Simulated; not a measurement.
**Barium, diamond: r²SCAN0 after r²SCAN**

How do the levels change when part of the exchange is made exact, and what does it cost? Spin polarisation is left out. The geometry was relaxed under r²SCAN beforehand and is kept. Exact exchange is dear, so the k-mesh is coarse, and r²SCAN is run on the same mesh for comparison.

Method: DFT, plane waves (500 eV) with PBE-made PAW files, scalar-relativistic; functionals as named at each step.

**1. The system as given**

The structure is cubic, space group Fd-3m (No. 227). The conventional cell has a = 7.584 Å, b = 7.584 Å, c = 7.584 Å, α = 90.00°, β = 90.00°, γ = 90.00°. Ba (site symmetry -43m) is surrounded by 4 Ba at 3.28 Å.

As a file:

```
CELL_PARAMETERS angstrom
0.00000 3.79206 3.79206
3.79206 0.00000 3.79206
3.79206 3.79206 0.00000
ATOMIC_POSITIONS crystal
Ba 0.12500 0.12500 0.12500
Ba 0.87500 0.87500 0.87500
```

**2. r²SCAN on the coarse mesh**

The run with r²SCAN.

input.yaml

```yaml
crystal:
  lattice:
    - [0.0, 3.7920592668, 3.7920592668]
    - [3.7920592668, 0.0, 3.7920592668]
    - [3.7920592668, 3.7920592668, 0.0]
  atoms:
    - { symbol: Ba, position: [0.125, 0.125, 0.125] }
    - { symbol: Ba, position: [0.875, 0.875, 0.875] }
hamiltonian:
  xc: r2scan
  pseudopotentials:
    kind: paw
    paw:
      Ba: "pseudopotentials/Ba.paw"
basis:
  ecutwfc: 500
  fft_grid_basis: typed
kpoints:
  mp_grid: { grid: [4, 4, 4], shift: [0, 0, 0] }
magnetization:
  spin_polarized: false
scf:
  occupations: { method: fermi_dirac, width: 0.1 }
```

Started as:

```sh
$ dft run input.yaml --threads 4 --pin off --max-ram 8192MiB --backend cpu --events-out ev --progress --plain --runs-dir out
```

Output:

```text
Warning: RAYON_NUM_THREADS=4 ignored (pool sized by the plan → 4); use --threads N
Engine: dft, aarch64-unknown-linux-gnu
Pseudopotentials: kind: paw
Pseudopotential: Ba, paw, valence charge 10, recommended cutoff 500 eV (meta_gga), <dir>
Functional definition: r2SCAN
  parameter k0 = 0.174
  parameter k1 = 0.065
  parameter a1 = 4.9479
  exchange = r2scan_x(k0 = k0, k1 = k1, a1 = a1)
  correlation = r2scan_c
Crystal: 2 atoms, lattice volume = 109.057 Å³
Basis set: ecut = 500 eV, 2733 PW (Γ), exchange–correlation on 160×160×160 points (64 copies of the dense FFT grid, shifted against one another)
Bands: 14, of which v1, the nominal top of the filled ones, is band 10 counted from 1 (9 counted from 0)
Symmetry: 48 space group operations
Space group: Fd-3m (ITA 227), of the structure as read, at distance tolerance 4.8e-5 Å
k-points: 8 of 64
Non-local potential: Ba, projectors of the file, l = 0: 3, l = 1: 2, l = 2: 2, l = 3: 2
PAW form: soft (Blöchl's): semilocal exchange-correlation on the pseudo side does not see the compensation charge
PAW frozen core: Ba, regenerated for the run's functional (the file was generated under x = pbe(κ = 0.804, μ = 0.2195149727645171), c = pbe(β = 0.06672455060314922))
PAW one-centre angular grid: Ba, 302 points (default); XC on 160 Gauss nodes
Initial density: superposition of atomic densities (neutral atoms: chi_scale 0, normalization atom), corrected by the library's trained network
Initial wavefunctions: pseudopotential atomic-orbital guess
Functional: x = r2scan, c = r2scan; τ floored in thin density (d = 2e-4 eV/Å³)
SCF iter   1: F=—  HF=-11926.947994 eV  |F-HF|=—  |Δ(HF+E_count)|=         —  Δρ=6.00e-3  dr2=5.07e-2  dr2_τ=7.13e-3  ethr=1.77e-3  ⟨swp⟩=8.8  Hψ=815  notcnv=0
preconditioner: auto → Kerker (q_TF=auto, 2.056 Å⁻¹)  [metal: Δε(μ)=0.106 eV  Ē_g=2.005 eV  σ=0.100 eV  W_gap=0.25  n_scr=14 (ndim 8)  ℏωp=7.1 eV  f_vac=0.000  D(μ)=3.36/eV (n_scr^D=26)]
SCF iter   2: F=—  HF=-11927.183840 eV  |F-HF|=—  |Δ(HF+E_count)|=   2.36e-1  Δρ=3.94e-3  dr2=2.82e-2  dr2_τ=5.56e-4  ethr=2.53e-4  ⟨swp⟩=2.1  Hψ=274  notcnv=0
SCF iter   3: F=—  HF=-11927.190626 eV  |F-HF|=—  |Δ(HF+E_count)|=   6.79e-3  Δρ=1.05e-3  dr2=4.20e-3  dr2_τ=4.16e-5  ethr=1.41e-4  ⟨swp⟩=2.2  Hψ=208  notcnv=0
SCF iter   4: F=—  HF=-11927.190960 eV  |F-HF|=—  |Δ(HF+E_count)|=   3.34e-4  Δρ=3.21e-4  dr2=2.83e-4  dr2_τ=1.95e-6  ethr=2.10e-5  ⟨swp⟩=2.5  Hψ=153  notcnv=0
SCF iter   5: F=—  HF=-11927.190899 eV  |F-HF|=—  |Δ(HF+E_count)|=   6.09e-5  Δρ=4.46e-5  dr2=3.67e-6  dr2_τ=2.11e-7  ethr=1.42e-6  ⟨swp⟩=3.0  Hψ=191  notcnv=0
SCF iter   6: F=—  HF=-11927.190901 eV  |F-HF|=—  |Δ(HF+E_count)|=   1.50e-6  Δρ=1.33e-5  dr2=2.84e-7  dr2_τ=3.17e-9  ethr=1.84e-8  ⟨swp⟩=2.1  Hψ=190  notcnv=0
SCF iter   7: F=-11927.190901 eV  HF=-11927.190901 eV  |F-HF|=8.12e-9  |Δ(HF+E_count)|=   3.13e-7  Δρ=2.15e-6  dr2=6.06e-9  dr2_τ=7.89e-11  ethr=5.00e-10  ⟨swp⟩=3.0  Hψ=237  notcnv=0
SCF 1 converged in 7 iterations: F = -11927.190901 eV  dr2 = 6.06e-9
SCF converged after 7 iterations
Free energy (F): -11927.190901 eV
Harris-Foulkes:  -11927.190901 eV  (|F-HF|=8.12e-9)
Internal energy: -11927.090466 eV  (E = F + TS)
E sigma→0 (E₀):  -11927.140684 eV
Entropy (-TS):   -0.100435 eV (-50.218 meV/atom)
Fermi energy:    6.756018 eV
--- Per-component energies (eV) ---
  E_band       = -168.104442
  E_kinetic    = 339.023127
  E_local      = -809.611991  (includes V_loc(G=0)·N_el)
  E_nonlocal   = 112.601115
  E_hartree    = 269.872255
  E_xc         = -312.774068
  E_vxc        = -293.269223  (∫ρ·V_xc dr)
  E_paw        = -10503.573144  (= ΣΔE_a)
  E_vpaw       = -70.894895  (= ΣTr[D̂ρ^β])
  E_aug_tail   = -0.000002  (compensation charges beyond the density's cutoff)
  E_vtau       = 14.302569  (kinetic-family band-sum trace: ∫τ·v_τ [+ j·A + Jᵃ·Aᵃ] dr)
  E_ewald      = -1022.768589
  E_core_change = 0.140832  (= ΣΔE_core)
  E_smearing   = -0.100435  (= −TS)
  E_closure    = 0.000000  (closes the sum)
  Σ components = -11927.190901   (vs F -11927.190901, Δ=0.00e0)
```

Wall time 0.79 s (4 threads of Arm Neoverse V2, shared host); peak memory 0.52 GiB.

**3. r²SCAN0 on the coarse mesh**

The run with r²SCAN0.

Changes to input.yaml since step 2:

```diff
@@ -9,3 +9,3 @@
 hamiltonian:
-  xc: r2scan
+  xc: r2scan0
   pseudopotentials:
```

Started as:

```sh
$ dft run input.yaml --threads 4 --pin off --max-ram 8192MiB --backend cpu --events-out ev --progress --plain --runs-dir out
```

Output:

```text
Warning: RAYON_NUM_THREADS=4 ignored (pool sized by the plan → 4); use --threads N
[... 3 set-up lines as earlier in the session ...]
Functional definition: r2SCAN0
  parameter a = 0.25
[... 3 set-up lines as earlier in the session ...]
  exchange = (1 - a)*r2scan_x(k0 = k0, k1 = k1, a1 = a1) + a*exact_x
[... 1 set-up line as earlier in the session ...]
Crystal: 2 atoms, lattice volume = 109.057 Å³
Basis set: ecut = 500 eV, 2733 PW (Γ), exchange–correlation on 160×160×160 points (64 copies of the dense FFT grid, shifted against one another)
Bands: 14, of which v1, the nominal top of the filled ones, is band 10 counted from 1 (9 counted from 0)
[... 2 set-up lines as earlier in the session ...]
k-points: 8 of 64
[... 2 set-up lines as earlier in the session ...]
PAW frozen core: Ba, regenerated for the run's functional, and the local potential with it (the file was generated under x = pbe(κ = 0.804, μ = 0.2195149727645171), c = pbe(β = 0.06672455060314922))
[... 3 set-up lines as earlier in the session ...]
Functional: x = r2scan, c = r2scan; τ floored in thin density (d = 2e-4 eV/Å³), warm-up for x = 0.75 r2scan + 0.25 exact, c = r2scan; τ floored in thin density (d = 2e-4 eV/Å³)
SCF iter   1: F=—  HF=-11926.920824 eV  |F-HF|=—  |Δ(HF+E_count)|=         —  Δρ=6.13e-3  dr2=5.74e-2  dr2_τ=7.27e-3  ethr=1.77e-3  ⟨swp⟩=16.8  Hψ=888  notcnv=3
preconditioner: auto → Kerker (q_TF=auto, 2.056 Å⁻¹)  [metal: Δε(μ)=0.032 eV  Ē_g=2.000 eV  σ=0.100 eV  W_gap=0.08  n_scr=14 (ndim 8)  ℏωp=7.1 eV  f_vac=0.000  D(μ)=3.65/eV (n_scr^D=26)]
SCF iter   2: F=—  HF=-11927.186515 eV  |F-HF|=—  |Δ(HF+E_count)|=   2.66e-1  Δρ=4.03e-3  dr2=2.83e-2  dr2_τ=5.15e-4  ethr=2.87e-4  ⟨swp⟩=5.6  Hψ=373  notcnv=0  defer=6
SCF iter   3: F=—  HF=-11927.193006 eV  |F-HF|=—  |Δ(HF+E_count)|=   6.49e-3  Δρ=1.10e-3  dr2=5.04e-3  dr2_τ=3.54e-5  ethr=1.41e-4  ⟨swp⟩=4.2  Hψ=297  notcnv=0  defer=4
iter 4 solved again at ethr=1.19e-6 eV; its pass at ethr=2.52e-5 eV (dr2=2.39e-4 eV) is discarded
SCF iter   4: F=—  HF=-11927.194136 eV  |F-HF|=—  |Δ(HF+E_count)|=   1.13e-3  Δρ=5.09e-4  dr2=3.09e-4  dr2_τ=1.35e-5  ethr=1.19e-6  ⟨swp⟩=5.6  Hψ=701  notcnv=0
eigensolver tolerance schedule calibrated: the retry pair's looser diagonalisation under-reported the residual by θ = 0.23 (0.17/decade); ethr = c·dr2/N_el runs at the constant in force after the calibration composes with the one it found (an armed cap, an earlier calibration), c = 3.4e-2
SCF iter   5: F=—  HF=-11927.193982 eV  |F-HF|=—  |Δ(HF+E_count)|=   1.54e-4  Δρ=9.76e-5  dr2=7.92e-6  dr2_τ=1.91e-6  ethr=5.24e-7  ⟨swp⟩=4.9  Hψ=312  notcnv=0
SCF iter   6: F=—  HF=-11927.194004 eV  |F-HF|=—  |Δ(HF+E_count)|=   2.19e-5  Δρ=2.62e-5  dr2=1.27e-6  dr2_τ=3.54e-8  ethr=1.34e-8  ⟨swp⟩=6.6  Hψ=413  notcnv=0
SCF iter   7: F=—  HF=-11927.194004 eV  |F-HF|=—  |Δ(HF+E_count)|=   3.83e-7  Δρ=8.19e-6  dr2=1.23e-7  dr2_τ=4.35e-9  ethr=2.15e-9  ⟨swp⟩=4.9  Hψ=312  notcnv=0
SCF iter   8: F=—  HF=-11927.194005 eV  |F-HF|=—  |Δ(HF+E_count)|=   9.47e-8  Δρ=9.14e-7  dr2=1.72e-9  dr2_τ=2.56e-11  ethr=2.09e-10  ⟨swp⟩=5.5  Hψ=382  notcnv=0
SCF iter   9: F=-11927.194005 eV  HF=-11927.194005 eV  |F-HF|=4.37e-11  |Δ(HF+E_count)|=   1.86e-9  Δρ=2.62e-7  dr2=7.33e-11  dr2_τ=6.91e-12  ethr=2.92e-12  ⟨swp⟩=7.4  Hψ=384  notcnv=0
SCF 1 converged in 9 iterations: F = -11927.194005 eV  dr2 = 7.33e-11
Initial density: handed on by an earlier stage of this run
Initial wavefunctions: those handed on with the density
Functional: x = 0.75 r2scan + 0.25 exact, c = r2scan; τ floored in thin density (d = 2e-4 eV/Å³)
Frozen-core exchange: fock
iter 1 solved again at ethr=6.59e-6 eV; its pass at ethr=1.00e-1 eV (dr2=3.88e-3 eV) is discarded
SCF iter   1: F=—  HF=-11927.208212 eV  |F-HF|=—  |Δ(HF+E_count)|=         —  Δρ=2.13e-3  dr2=3.02e-2  dr2_τ=2.24e-4  ethr=6.59e-6  ⟨swp⟩=8.6  Hψ=831  notcnv=0
eigensolver tolerance schedule calibrated: the retry pair's looser diagonalisation under-reported the residual by θ = 0.79 (0.19/decade); ethr = c·dr2/N_el runs at the constant in force after the calibration composes with the one it found (an armed cap, an earlier calibration), c = 2.8e-2
preconditioner: auto → Kerker (q_TF=auto, 2.056 Å⁻¹)  [metal: Δε(μ)=0.213 eV  Ē_g=2.870 eV  σ=0.100 eV  W_gap=0.47  n_scr=14 (ndim 8)  ℏωp=7.1 eV  f_vac=0.000  D(μ)=2.14/eV (n_scr^D=14)]
SCF iter   2: F=—  HF=-11927.204833 eV  |F-HF|=—  |Δ(HF+E_count)|=   3.38e-3  Δρ=1.56e-3  dr2=2.12e-2  dr2_τ=2.58e-5  ethr=6.59e-6  ⟨swp⟩=3.6  Hψ=252  notcnv=0
SCF iter   3: F=—  HF=-11927.200426 eV  |F-HF|=—  |Δ(HF+E_count)|=   4.41e-3  Δρ=4.18e-4  dr2=9.19e-3  dr2_τ=3.31e-6  ethr=6.59e-6  ⟨swp⟩=5.0  Hψ=312  notcnv=0
SCF iter   4: F=—  HF=-11927.200136 eV  |F-HF|=—  |Δ(HF+E_count)|=   2.90e-4  Δρ=7.70e-5  dr2=2.01e-5  dr2_τ=1.93e-7  ethr=1.07e-6  ⟨swp⟩=5.1  Hψ=298  notcnv=0
SCF iter   5: F=—  HF=-11927.200132 eV  |F-HF|=—  |Δ(HF+E_count)|=   4.00e-6  Δρ=2.15e-5  dr2=7.24e-7  dr2_τ=6.28e-9  ethr=2.79e-8  ⟨swp⟩=5.6  Hψ=448  notcnv=0
SCF iter   6: F=-11927.200132 eV  HF=-11927.200132 eV  |F-HF|=3.01e-8  |Δ(HF+E_count)|=   8.59e-8  Δρ=4.54e-6  dr2=2.58e-8  dr2_τ=1.03e-8  ethr=1.01e-9  ⟨swp⟩=5.2  Hψ=431  notcnv=0
SCF 2 converged in 6 iterations: F = -11927.200132 eV  dr2 = 2.58e-8
hybrid outer 1: dexx = +1.431e-2 eV, tail = 1.65e-2 eV
Frozen-core exchange: fock
SCF iter   1: F=—  HF=-11927.221566 eV  |F-HF|=—  |Δ(HF+E_count)|=         —  Δρ=6.35e-4  dr2=3.68e-3  dr2_τ=4.09e-6  ethr=4.13e-4  ⟨swp⟩=2.6  Hψ=230  notcnv=0
preconditioner: auto → none  [insulator: Δε(μ)=0.342 eV  Ē_g=2.868 eV  σ=0.100 eV  W_gap=0.66  n_scr=14 (ndim 8)  ℏωp=7.1 eV  f_vac=0.000  D(μ)=1.51/eV (n_scr^D=8)]
iter 2 solved again at ethr=1.94e-7 eV; its pass at ethr=7.95e-6 eV (dr2=3.89e-5 eV) is discarded
SCF iter   2: F=—  HF=-11927.221140 eV  |F-HF|=—  |Δ(HF+E_count)|=   4.26e-4  Δρ=1.32e-4  dr2=1.88e-3  dr2_τ=1.92e-7  ethr=1.94e-7  ⟨swp⟩=5.2  Hψ=645  notcnv=0
eigensolver tolerance schedule: the retry pair's looser diagonalisation over-reported the residual by 0.17 of it (diagonalisation noise at 0.17 of the residual, at the tolerance the schedule requests for it); recorded, not acted on — ethr = c·dr2/N_el stays at c = 1.0e-1
SCF iter   3: F=-11927.226075 eV  HF=-11927.226196 eV  |F-HF|=1.21e-4  |Δ(HF+E_count)|=   5.06e-3  Δρ=2.20e-4  dr2=4.96e-4  dr2_τ=3.56e-7  ethr=1.67e-7  ⟨swp⟩=6.0  Hψ=337  notcnv=0
SCF 3 stopped early in 3 iterations: F = -11927.226075 eV  dr2 = 4.96e-4
hybrid outer 2: dexx = +7.182e-3 eV, tail = 2.00e-2 eV, Δε = 1.44e-1 eV (about 3.78e-2 eV left of the loop's levels)
Frozen-core exchange: fock
SCF iter   1: F=—  HF=-11927.226940 eV  |F-HF|=—  |Δ(HF+E_count)|=         —  Δρ=6.46e-5  dr2=6.34e-5  dr2_τ=1.26e-7  ethr=2.49e-5  ⟨swp⟩=3.0  Hψ=235  notcnv=0
preconditioner: auto → none  [insulator: Δε(μ)=0.477 eV  Ē_g=2.873 eV  σ=0.100 eV  W_gap=0.78  n_scr=14 (ndim 8)  ℏωp=7.1 eV  f_vac=0.000  D(μ)=1.16/eV (n_scr^D=0)]
iter 2 solved again at ethr=8.42e-10 eV; its pass at ethr=9.06e-8 eV (dr2=1.68e-7 eV) is discarded
SCF iter   2: F=—  HF=-11927.226938 eV  |F-HF|=—  |Δ(HF+E_count)|=   2.20e-6  Δρ=1.00e-5  dr2=4.37e-5  dr2_τ=1.57e-8  ethr=8.42e-10  ⟨swp⟩=5.9  Hψ=796  notcnv=0  defer=2
eigensolver tolerance schedule: the retry pair's looser diagonalisation over-reported the residual by 0.66 of it (diagonalisation noise at 0.67 of the residual, at the tolerance the schedule requests for it); recorded, not acted on — ethr = c·dr2/N_el stays at c = 1.0e-1
SCF iter   3: F=—  HF=-11927.227081 eV  |F-HF|=—  |Δ(HF+E_count)|=   1.43e-4  Δρ=1.92e-5  dr2=1.13e-5  dr2_τ=3.91e-9  ethr=5.08e-10  ⟨swp⟩=6.8  Hψ=512  notcnv=0  defer=1
SCF iter   4: F=—  HF=-11927.227117 eV  |F-HF|=—  |Δ(HF+E_count)|=   3.65e-5  Δρ=2.27e-5  dr2=1.88e-6  dr2_τ=2.88e-9  ethr=5.08e-10  ⟨swp⟩=6.9  Hψ=432  notcnv=0  defer=1
SCF iter   5: F=—  HF=-11927.227116 eV  |F-HF|=—  |Δ(HF+E_count)|=   7.64e-7  Δρ=5.22e-6  dr2=1.47e-7  dr2_τ=3.46e-9  ethr=5.08e-10  ⟨swp⟩=6.4  Hψ=354  notcnv=0
SCF iter   6: F=-11927.227116 eV  HF=-11927.227116 eV  |F-HF|=8.82e-10  |Δ(HF+E_count)|=   2.58e-8  Δρ=9.86e-7  dr2=8.53e-8  dr2_τ=7.88e-11  ethr=2.91e-10  ⟨swp⟩=3.5  Hψ=238  notcnv=0
SCF 4 converged in 6 iterations: F = -11927.227116 eV  dr2 = 8.53e-8
hybrid outer 3: dexx = +3.124e-4 eV, tail = 2.04e-7 eV, Δε = 4.81e-2 eV (about 1.04e-3 eV left of the loop's levels)
hybrid SCF converged: 3 outer / 15 inner (+9 warm-up), last move |dexx| = 3.12e-4 eV, tail = 2.04e-7 eV
Stability not checked: this state was not tested for a lower state beside it, because the functional holds exact exchange (a hybrid, or Hartree-Fock), whose exchange loop this test does not read (fock_operator; see scf.lower_state_search)
Free energy (F): -11927.227116 eV
Frozen-core exchange: fock
Harris-Foulkes:  -11927.227116 eV  (|F-HF|=8.82e-10)
Internal energy: -11927.186264 eV  (E = F + TS)
E sigma→0 (E₀):  -11927.206690 eV
Entropy (-TS):   -0.040852 eV (-20.426 meV/atom)
Fermi energy:    6.794319 eV
--- Per-component energies (eV) ---
  E_band       = -199.807979
  E_kinetic    = 337.686567
  E_local      = -804.793878  (includes V_loc(G=0)·N_el)
  E_nonlocal   = 112.455394
  E_hartree    = 266.472549
  E_xc         = -243.092510
  E_vxc        = -223.932432  (∫ρ·V_xc dr)
  E_exx        = -44.553772  (= α·E_x^exact, valence–valence)
  E_paw        = -10528.471533  (= ΣΔE_a)
  E_vpaw       = -74.255562  (= ΣTr[D̂ρ^β])
  E_aug_tail   = -0.000002  (compensation charges beyond the density's cutoff)
  E_vtau       = 9.195245  (kinetic-family band-sum trace: ∫τ·v_τ [+ j·A + Jᵃ·Aᵃ] dr)
  E_ewald      = -1022.768589
  E_core_change = -0.120490  (= ΣΔE_core)
  E_smearing   = -0.040852  (= −TS)
  E_closure    = -0.000000  (closes the sum)
  Σ components = -11927.227116   (vs F -11927.227116, Δ=0.00e0)
--- Band table (eV; the first three rows and the last of 8) ---
  k-point 0: bands = ["-26.3809", "-25.4946", "-10.6080", "-10.6080", "-10.6080", "-9.2195", "-9.2195", "-9.2195", "3.7989", "7.4894", "7.4894", "8.8242", "8.8242"]
  k-point 1: bands = ["-26.2932", "-25.5940", "-10.7023", "-10.7023", "-10.6323", "-9.1900", "-9.0999", "-9.0999", "4.6680", "7.1327", "7.1327", "8.6456", "8.7833"]
  k-point 2: bands = ["-26.1699", "-25.7292", "-10.7836", "-10.7836", "-10.6769", "-9.1259", "-8.9942", "-8.9942", "5.9429", "6.5351", "7.3500", "7.3500", "8.4230"]
  k-point 7: bands = ["-25.9534", "-25.9534", "-10.9896", "-10.9896", "-9.8919", "-9.8919", "-8.7705", "-8.7705", "5.4116", "5.4116", "8.4406", "8.4406", "9.4250"]
  guard bands above this table: 1 of the run's 14 bands, where the rule asks 2: the bands that hold charge and the lowest empty level above them stay in the table. The solve was not asked for them (output.publish_guard_bands: true or output.eigenvalues: true publishes all)
```

It took 9.7 s on 4 threads of Arm Neoverse V2, shared host; peak memory 1.8 GiB.

**4. Side by side**

```csv
functional,gap on the mesh,Fermi energy (eV),SCF cycles,exchange loops,CPU time
r²SCAN,none (levels filled in part),6.756,7,-,2.4 s
r²SCAN0,none (levels filled in part),6.794,24,3,32 s
```

**5. Results**

```
                             quantity                         value
                          r²SCAN: gap  none (levels filled in part)
                         r²SCAN0: gap  none (levels filled in part)
  r²SCAN0: SCF cycles, exchange loops                         24, 3
r²SCAN0: CPU time over that of r²SCAN                            13
             r²SCAN0: relative to bcc                 +954 meV/atom
```

In words: Neither r²SCAN nor r²SCAN0 shows a clean gap on this mesh. r²SCAN0 cost 13 times the CPU time of r²SCAN. The exchange operator of r²SCAN0 was renewed in 3 outer loops. The dense-mesh value adds -30.5 meV/atom, the change that r²SCAN shows between the coarse mesh and its own dense run (not shown). Under r²SCAN0 it lies 954 meV/atom above bcc (computed apart in the same way); on such meshes a few tens of meV are uncertain for metals. The total energies in the logs cannot be compared from one functional to another.
